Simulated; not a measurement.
# CH8OSi2: reaction (reductive elimination), part 4 of 4

Aim: the minimum-energy path and barrier of the reaction (reductive elimination). The ends are relaxed first, then joined by a nudged elastic band. Meant to form: C2–H6; to break: Si1–C2, Si1–H6. The start is a guess near the saddle point, from which both ends are pulled out.

RKS PBE/def2-SVP. Earlier steps stand in the parts before.

**15. More of the same log: dynamics from the highest image of the converged band**

Output, continued (excerpt; [...] marks lines left out):

```text
md step    99: t =    49.50 fs  T =   869.9 K  F+E_penalty+E_count = -18949.78099091 eV  E_kin = 1.124411 eV  conserved = -18948.65658030 eV  (29 SCF iters)
[...]
md step   124: t =    62.00 fs  T =   866.3 K  F+E_penalty+E_count = -18949.77866416 eV  E_kin = 1.119795 eV  conserved = -18948.65886871 eV  (29 SCF iters)
[...]
Atom 8 at    -3.892309     1.173184    -0.878595 Å, force     0.366268    -0.025762    -0.254147 eV/Å
Atom 9 at    -2.180311     2.614768     0.003208 Å, force     0.072891     0.150339    -0.222300 eV/Å
Atom 10 at    -1.859929     1.727134    -2.341042 Å, force    -0.263466    -0.009798     0.303703 eV/Å
Atom 11 at     0.268379    -1.606522     0.144236 Å, force    -0.322373     0.229613     0.120322 eV/Å
Dipole moment:    -0.050218     0.083910    -0.088126 e Å
```

Run time: 5.7 min. Hardware: 2 threads of Arm Neoverse V1, shared host; peak memory 0.14 GiB.

**16. The trajectory**

The trajectory, every 8 steps (energies from step 0):

| time (fs) | T (K) | potential energy change (meV/atom) | total energy change (meV/atom) | C2–H6 (Å) | Si1–C2 (Å) |
| --- | --- | --- | --- | --- | --- |
| 0.0 | 300 | 0.0 | 0.00 | 1.60 | 2.25 |
| 4.0 | 167 | 14.4 | 0.10 | 1.56 | 2.25 |
| 8.0 | 128 | 18.6 | 0.12 | 1.49 | 2.24 |
| 12.0 | 240 | 6.6 | 0.13 | 1.34 | 2.25 |
| 16.0 | 474 | -18.8 | -0.10 | 1.08 | 2.27 |
| 20.0 | 657 | -38.6 | -0.12 | 1.12 | 2.35 |
| 24.0 | 567 | -28.6 | 0.15 | 1.29 | 2.46 |
| 28.0 | 761 | -49.7 | -0.13 | 1.13 | 2.57 |
| 32.0 | 823 | -56.5 | -0.20 | 1.05 | 2.69 |
| 36.0 | 742 | -47.5 | 0.12 | 1.26 | 2.84 |
| 40.0 | 899 | -64.7 | -0.20 | 1.09 | 2.96 |
| 44.0 | 905 | -65.3 | -0.21 | 1.08 | 3.11 |
| 48.0 | 809 | -54.7 | 0.11 | 1.25 | 3.26 |
| 52.0 | 893 | -63.9 | -0.08 | 1.03 | 3.40 |
| 56.0 | 873 | -61.8 | -0.05 | 1.13 | 3.56 |
| 60.0 | 755 | -48.9 | 0.11 | 1.22 | 3.71 |
| 64.0 | 787 | -52.3 | 0.17 | 1.01 | 3.85 |
| 68.0 | 913 | -66.0 | -0.01 | 1.18 | 4.00 |
| 72.0 | 836 | -57.7 | 0.06 | 1.17 | 4.13 |
| 76.0 | 836 | -57.7 | 0.01 | 1.02 | 4.28 |
| 80.0 | 848 | -59.0 | 0.00 | 1.21 | 4.43 |
| 84.0 | 895 | -64.1 | -0.05 | 1.11 | 4.57 |
| 88.0 | 880 | -62.5 | -0.08 | 1.06 | 4.71 |
| 92.0 | 876 | -62.0 | -0.04 | 1.20 | 4.84 |
| 96.0 | 818 | -55.8 | 0.05 | 1.06 | 4.98 |
| 100.0 | 878 | -62.1 | 0.09 | 1.12 | 5.12 |

time (fs), T (K) and a bar:
```
      0.0        300 #######
      4.5        165 #
      8.5        131 
     13.0        310 #######
     17.5        394 ##########
     21.5        693 ######################
     26.0        650 ####################
     30.5        638 ####################
     35.0        759 ########################
     39.0        903 ##############################
     43.5        865 #############################
     48.0        809 ##########################
     52.0        893 ##############################
     56.5        844 ############################
     61.0        816 ###########################
     65.0        815 ###########################
     69.5        873 #############################
     74.0        847 ############################
     78.5        863 ############################
     82.5        838 ###########################
     87.0        881 #############################
     91.5        884 #############################
     95.5        809 ##########################
    100.0        878 #############################
```

Bonds that form or break, judged by distance (formed within 1.15 times the sum of covalent radii and held on average over 12 fs, broken when stretched by half; pairs already stretched at the start don't count as bonds):

| time (fs) | bond | event |
| --- | --- | --- |
| 14.5 | C2–H6 | forms |
| 31.0 | Si1–H6 | breaks |

The last frame stands with the bonds of end B.

**17. A trajectory let go at the top**

It starts at the highest inner image of the first converged band: 200 steps of 0.5 fs at constant energy, with velocities drawn for 100 K.

File input.yaml:

```yaml
crystal:
  periodic: [false, false, false]
  atoms:
    - { symbol: Si, position_ang: [0.025238, -0.529876, -0.321132] }
    - { symbol: C, position_ang: [1.04669, 0.222491, 1.537467] }
    - { symbol: H, position_ang: [0.087094, 0.358417, 2.074028] }
    - { symbol: H, position_ang: [1.662316, -0.583079, 1.976729] }
    - { symbol: H, position_ang: [1.597823, 1.182839, 1.527854] }
    - { symbol: H, position_ang: [1.290665, 0.271342, -0.044133] }
    - { symbol: O, position_ang: [-1.440972, 0.284598, -0.087917] }
    - { symbol: Si, position_ang: [-2.38241, 1.388, -0.93226] }
    - { symbol: H, position_ang: [-3.806075, 0.908816, -0.926724] }
    - { symbol: H, position_ang: [-2.317158, 2.730676, -0.256402] }
    - { symbol: H, position_ang: [-1.904651, 1.530651, -2.354441] }
    - { symbol: H, position_ang: [-0.06086, -1.831974, 0.419635] }
basis:
  gaussian: { orbitals: def2-SVP }
hamiltonian:
  xc: pbe
md:
  timestep: 0.5
  n_steps: 200
  ensemble: nve
  temperature: 100.0
  initial_velocities: maxwell_boltzmann
  seed: 5292
```

On the command line:

```
$ dft run input.yaml --threads 2 --pin off --max-ram 3072MiB --backend cpu --events-out ev --progress --plain --runs-dir out
```

Output (excerpt; [...] marks lines left out):

```text
Warning: RAYON_NUM_THREADS=2 ignored (pool sized by the plan → 2); use --threads N
[...]
[... 1 set-up line as earlier in the session ...]
[...]
1157 factors; their error is unknown
[...]
mean field -18949.04510947 eV, -696.3645636490 hartree, gradient 1.6e-5 eV, S^2 0.000000; 0 other end points of the search recorded, 0 dependent functions left out
[...]
reference -18949.04515050 eV, -696.3645651566 hartree; 25, 25 occupied and 79, 79 virtual orbitals, 1157 factors
[...]
md step    96: t =    48.00 fs  T =   706.6 K  F+E_penalty+E_count = -18949.82795171 eV  E_kin = 0.913409 eV  conserved = -18948.91454294 eV  (30 SCF iters)
md step    97: t =    48.50 fs  T =   688.7 K  F+E_penalty+E_count = -18949.80361871 eV  E_kin = 0.890245 eV  conserved = -18948.91337377 eV  (29 SCF iters)
md step    98: t =    49.00 fs  T =   711.1 K  F+E_penalty+E_count = -18949.83341833 eV  E_kin = 0.919226 eV  conserved = -18948.91419262 eV  (30 SCF iters)
```

**18. More of the same log: dynamics from the highest image of the converged band**

Output, continued (excerpt; [...] marks lines left out):

```text
md step    99: t =    49.50 fs  T =   764.9 K  F+E_penalty+E_count = -18949.90504976 eV  E_kin = 0.988734 eV  conserved = -18948.91631576 eV  (30 SCF iters)
[...]
md step   124: t =    62.00 fs  T =   850.5 K  F+E_penalty+E_count = -18950.01804792 eV  E_kin = 1.099301 eV  conserved = -18948.91874680 eV  (30 SCF iters)
[...]
Atom 8 at    -3.775785     1.363090    -0.643475 Å, force    -0.106522    -0.253022    -0.041171 eV/Å
Atom 9 at    -1.861817     2.605601     0.063594 Å, force     0.120696    -0.108669    -0.016805 eV/Å
Atom 10 at    -1.920790     1.732694    -2.238852 Å, force    -0.062880    -0.020135     0.031945 eV/Å
Atom 11 at    -0.154874    -2.099642    -0.010111 Å, force    -0.229783     0.236720     0.158547 eV/Å
Dipole moment:    -0.101511     0.118537    -0.019216 e Å
```

Wall time 5.7 min (2 threads of Arm Neoverse V1, shared host); peak memory 0.14 GiB.

**19. What the atoms did**

One step in 15; energies are changes from step 0:

| time (fs) | T (K) | potential energy change (meV/atom) | total energy change (meV/atom) | C2–H6 (Å) | Si1–C2 (Å) |
| --- | --- | --- | --- | --- | --- |
| 0.0 | 100 | 0.0 | 0.00 | 1.60 | 2.25 |
| 7.5 | 41 | 6.4 | 0.02 | 1.57 | 2.24 |
| 15.0 | 105 | -0.5 | 0.02 | 1.46 | 2.24 |
| 22.5 | 329 | -24.7 | -0.07 | 1.07 | 2.28 |
| 30.0 | 525 | -45.8 | 0.03 | 1.28 | 2.47 |
| 37.5 | 622 | -56.1 | 0.12 | 1.02 | 2.68 |
| 45.0 | 753 | -70.4 | -0.07 | 1.18 | 2.93 |
| 52.5 | 812 | -76.8 | -0.03 | 1.20 | 3.21 |
| 60.0 | 693 | -63.7 | 0.19 | 1.01 | 3.49 |
| 67.5 | 822 | -77.8 | -0.06 | 1.18 | 3.76 |
| 75.0 | 797 | -75.1 | -0.04 | 1.20 | 4.04 |
| 82.5 | 737 | -68.5 | 0.09 | 1.01 | 4.34 |
| 90.0 | 819 | -77.5 | -0.06 | 1.16 | 4.62 |
| 97.5 | 787 | -74.0 | -0.05 | 1.19 | 4.88 |
| 100.0 | 729 | -67.7 | 0.04 | 1.19 | 4.97 |

time (fs), T (K) and a bar:
```
      0.0        100 ##
      4.5         56 #
      8.5         38 
     13.0         63 #
     17.5        166 #####
     21.5        340 ###########
     26.0        540 ##################
     30.5        522 #################
     35.0        695 #######################
     39.0        771 ##########################
     43.5        625 #####################
     48.0        707 ########################
     52.0        850 #############################
     56.5        830 ############################
     61.0        772 ##########################
     65.0        707 ########################
     69.5        869 ##############################
     74.0        853 #############################
     78.5        787 ###########################
     82.5        737 #########################
     87.0        742 #########################
     91.5        879 ##############################
     95.5        843 #############################
    100.0        729 #########################
```

Bonds that form or break, judged by distance (formed within 1.15 times the sum of covalent radii and held on average over 12 fs, broken when stretched by half; pairs already stretched at the start don't count as bonds):

| time (fs) | bond | event |
| --- | --- | --- |
| 21.0 | C2–H6 | forms |
| 36.5 | Si1–H6 | breaks |

The last frame stands with the bonds of end B.

**20. Results**

This closing draws on all 4 parts.

| quantity | value |
| --- | --- |
| end A | 17 moves, 0.308 eV lower |
| end B | 18 moves, 0.050 eV lower |
| first band: barrier forwards | 2.96 eV |
| first band: barrier backwards | 1.17 eV |
| first band: second end relative to first | +1.792 eV |
| first band: highest image | 4 of 0 to 6, climbing |
| first band: band iterations | 52 |
| pieces at the ends | CH8OSi2 → H4OSi2 + CH4 |
| imaginary modes at the top | 1143i cm⁻¹ |
| second band | refused |
| trajectory at 300 K, after 100 fs | with the bonds of end B, at 878 K |
| trajectory at 100 K, after 100 fs | with the bonds of end B, at 729 K |

In words: In the first band: along this path the system climbs 2.96 eV from the first end (114 kT at 300 K), which at an assumed attempt frequency of 10^13 s⁻¹ means a rate near 10^-37 s⁻¹. Going back costs 1.17 eV, since the second end is 1.79 eV above the first. By distance, end A alone has Si1–C2, Si1–H6 and end B alone has C2–H6. One imaginary mode, as a first-order saddle point has. Zero-point energy and entropy are left out. Semilocal functionals tend to give barriers that are too low.
